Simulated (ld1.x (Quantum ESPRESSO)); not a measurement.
# An RRKJ potential for Sr, from input to tests

Aim: build the potential from the settings below, then test how well it stands in for the atom: other configurations, scattering, ghost states and the plane-wave cutoff that it needs.

The numbers are computed with ld1.x (Quantum ESPRESSO) 7.5 (PBE, scalar-relativistic, spin-unpolarised reference atom).

### Step 1. The design

Typed settings, in words:

* element: strontium (Sr, Z = 38)
* type: norm-conserving RRKJ (Kleinman–Bylander form)
* frozen core: [Ar] 3d10
* valence charge: 10
* reference configuration: 4s2 4p6 4d0 5s2 5p0
* partial waves: 4s (bound): rc 1.82 bohr; 4p (bound): rc 1.06 bohr; 4d (bound, empty): rc 2.32 bohr
* occupied shells without a wave: 5s
* local potential: all-electron potential smoothed inside 1.26 bohr (lloc = -1)
* core correction: not asked for

The outer shells as boxes (Hund's rule for the drawing; the calculation is spin-unpolarised):

```
[Ar] core
3d [↑↓][↑↓][↑↓][↑↓][↑↓]
4s [↑↓]
4p [↑↓][↑↓][↑↓]
4d [  ][  ][  ][  ][  ]
5s [↑↓]
5p [  ][  ][  ]
```

An earlier all-electron run gives the scale for the radii.

All-electron outer shells of the reference configuration (PBE, scalar-relativistic, ld1.x):

```tsv
shell	level (eV)	outermost node (bohr)	outermost maximum (bohr)
3p	-256.15	0.19	0.43
3d	-128.02	–	0.38
4s	-40.90	0.59	1.19
4p	-22.82	0.61	1.33
5s	-3.53	1.65	3.72
5p	-1.28	1.96	4.83
4d	-1.28	0.65	2.12
```

### Step 2. The generation run

Sr.in

```
 &input
   title='Sr', zed=38., rel=1, dft='PBE', iswitch=3,
   config='[Kr] 4d0 5s2 5p0',
   nld=3, rlderiv=2.55, eminld=-5.0, emaxld=5.0, deld=0.02
 /
 &inputp
   pseudotype=2, tm=.false., lloc=-1, rcloc=1.26,
   nlcc=.false.,
   file_pseudopw='Sr.UPF', file_wfcaegen='ae.wfc', file_wfcncgen='nc.wfc', file_beta='beta', file_chi='chi'
 /
3
4S  1  0   2.00   0.00  1.82  1.82  0.0
4P  2  1   6.00   0.00  1.06  1.06  0.0
4D  3  2   0.00   0.00  2.32  2.32  0.0
 &test
   configts(1)='4s2 4p6 4d0 5s2 5p0'
 /
```

Launch:

```console
ld1.x < Sr.in > Sr.out
```

What the program wrote to Sr.out (without the banner and most projector matrices):

```text
     Program LD1 v.7.5
     --------------------------- All-electron run ----------------------------

     Sr
     scalar relativistic calculation

     atomic number is 38.00
     dft =PBE   lsd =0 sic =0 latt =0  beta=0.20 tr2=1.0E-14
     Exchange-correlation= PBE
                           (   1   4   3   4   0   0   0)
     mesh =1221 r(mesh) = 100.72700 a.u. xmin = -7.00 dx = 0.01250
     1 Ry =  13.60569312 eV, c = 137.03599908

     n l     nl                  e(Ry)          e(Ha)          e(eV)
     1 0     1S 1( 2.00)     -1171.3786      -585.6893    -15937.4181
     2 0     2S 1( 2.00)      -158.6122       -79.3061     -2158.0285
     2 1     2P 1( 6.00)      -140.9331       -70.4665     -1917.4921
     3 0     3S 1( 2.00)       -24.5324       -12.2662      -333.7798
     3 1     3P 1( 6.00)       -18.8270        -9.4135      -256.1538
     4 0     4S 1( 2.00)        -3.0061        -1.5030       -40.9001
     4 1     4P 1( 6.00)        -1.6774        -0.8387       -22.8219
     3 2     3D 1(10.00)        -9.4090        -4.7045      -128.0157
     4 2     4D 1( 0.00)        -0.0942        -0.0471        -1.2814
     5 0     5S 1( 2.00)        -0.2592        -0.1296        -3.5260
     5 1     5P 1( 0.00)        -0.0944        -0.0472        -1.2843

     final scf error:  6.2E-15 reached in  32 iterations

     Etot =   -6358.990249 Ry,   -3179.495124 Ha,  -86518.469900 eV

     Ekin =    6521.055645 Ry,    3260.527822 Ha,   88723.481941 eV
     Encl =  -15314.343636 Ry,   -7657.171818 Ha, -208362.259894 eV
     Eh   =    2644.142363 Ry,    1322.071181 Ha,   35975.389561 eV
     Exc  =    -209.844620 Ry,    -104.922310 Ha,   -2855.081508 eV

     normalization and overlap integrals

     s(1S/1S) =  1.000000  <r> =   0.0392  <r2> =    0.0021  r(max) =   0.0257
     s(2S/2S) =  1.000000  <r> =   0.1725  <r2> =    0.0351  r(max) =   0.1459
     s(2P/2P) =  1.000000  <r> =   0.1504  <r2> =    0.0277  r(max) =   0.1165
     s(3S/3S) =  1.000000  <r> =   0.4920  <r2> =    0.2779  r(max) =   0.4382
     s(3P/3P) =  1.000000  <r> =   0.4985  <r2> =    0.2901  r(max) =   0.4328
     s(4S/4S) =  1.000000  <r> =   1.3570  <r2> =    2.0936  r(max) =   1.1911
     s(4P/4P) =  1.000000  <r> =   1.5674  <r2> =    2.8342  r(max) =   1.3330
     s(3D/3D) =  1.000000  <r> =   0.4983  <r2> =    0.3028  r(max) =   0.3772
     s(4D/4D) =  1.000000  <r> =   3.5366  <r2> =   16.3130  r(max) =   2.1168
     s(5S/5S) =  1.000000  <r> =   4.3329  <r2> =   21.4037  r(max) =   3.7151
     s(5P/5P) =  1.000000  <r> =   5.9219  <r2> =   40.4549  r(max) =   4.8303

     ------------------------ End of All-electron run ------------------------

     --------------------- Generating NC pseudopotential ---------------------

      Generating local potential from pseudized AE potential:
      Matching radius rcloc =   1.2600

      Local pseudo, rcloc= 1.268 Estimated cut-off energy=    15.16 Ry

      Wfc   4S  rcut= 1.799  Estimated cut-off energy=       40.46 Ry
      This function has    0 nodes for 0 < r <    1.799

      Wfc   4P  rcut= 1.064  Estimated cut-off energy=      149.33 Ry
      This function has    0 nodes for 0 < r <    1.064

      Wfc   4D  rcut= 2.310  Estimated cut-off energy=       43.11 Ry
      This function has    0 nodes for 0 < r <    2.310

     ------------------- End of pseudopotential generation -------------------

     [... the all-electron block is printed once more ...]


     Computing logarithmic derivative in   2.53751
     Message from routine compute phi:
     negative determinant

      ld=  -0.165271 f2ae -0.075702 faenor  0.576682
     Computing logarithmic derivative in   2.53751
     Computing the partial wave expansion
     R is outside the sphere for l=    0 j= 0.00
     R is outside the sphere for l=    1 j= 0.00
     R is outside the sphere for l=    2 j= 0.00

     ---------------------- Testing the pseudopotential ----------------------

     Sr
     scalar relativistic calculation

     atomic number is 38.00   valence charge is 10.00
     dft =PBE   lsd =0 sic =0 latt =0  beta=0.20 tr2=1.0E-14
     mesh =1221 r(mesh) = 100.72700 xmin = -7.00 dx = 0.01250

     n l     nl             e AE (Ry)        e PS (Ry)    De AE-PS (Ry)
     1 0     4S   1( 2.00)       -3.00610       -3.00610        0.00000
     2 1     4P   1( 6.00)       -1.67738       -1.67739        0.00001
     3 2     4D   1( 0.00)       -0.09418       -0.09418       -0.00000
     2 0     5S   1( 2.00)       -0.25916       -0.27600        0.01684  !
     3 1     5P   1( 0.00)       -0.09440       -0.09519        0.00079

     eps = 2.9E-16  iter =  6

     Etot =   -6358.990249 Ry,   -3179.495124 Ha,  -86518.469900 eV
     Etotps =   -62.056549 Ry,     -31.028275 Ha,    -844.322363 eV

     Ekin =      18.303251 Ry,       9.151625 Ha,     249.028415 eV
     Encl =    -132.307766 Ry,     -66.153883 Ha,   -1800.138855 eV
     Ehrt =      47.915421 Ry,      23.957711 Ha,     651.922518 eV
     Ecxc =      -8.401285 Ry,      -4.200642 Ha,    -114.305300 eV
     Epseu=      12.433829 Ry,       6.216914 Ha,     169.170859 eV

     ---------------------- End of pseudopotential test ----------------------
```

Wall time 4 s (1 thread, shared host). This counts the later configuration tests of the new file too.

Partial waves on a coarse radial grid (AE all-electron, PS pseudo):

```csv
r (bohr),4p AE,4p PS,4d AE,4d PS
0.116,0.2407,0.0323,-0.0729,0.0008
0.232,-0.2062,0.1108,-0.1795,0.0061
0.348,-0.4381,0.1965,-0.1988,0.0197
0.464,-0.3407,0.2643,-0.1467,0.0440
0.580,-0.0824,0.3225,-0.0601,0.0797
0.696,0.2052,0.4008,0.0364,0.1260
0.812,0.4569,0.5177,0.1297,0.1801
0.928,0.6495,0.6576,0.2139,0.2387
1.044,0.7812,0.7813,0.2868,0.2976
1.160,0.8588,0.8588,0.3478,0.3532
1.276,0.8916,0.8916,0.3973,0.4023
1.392,0.8903,0.8903,0.4362,0.4428
1.508,0.8642,0.8642,0.4660,0.4741
1.624,0.8214,0.8214,0.4878,0.4962
1.740,0.7681,0.7681,0.5031,0.5103
1.856,0.7092,0.7092,0.5130,0.5181
1.972,0.6483,0.6483,0.5186,0.5213
2.088,0.5879,0.5879,0.5207,0.5217
2.204,0.5296,0.5296,0.5201,0.5202
2.320,0.4745,0.4745,0.5173,0.5173
2.436,0.4233,0.4233,0.5130,0.5130
2.552,0.3762,0.3762,0.5074,0.5074
2.668,0.3333,0.3333,0.5008,0.5008
2.784,0.2946,0.2946,0.4936,0.4936
2.900,0.2598,0.2598,0.4860,0.4860
3.016,0.2288,0.2288,0.4781,0.4781
```

(Continued in part 2 of 2.)
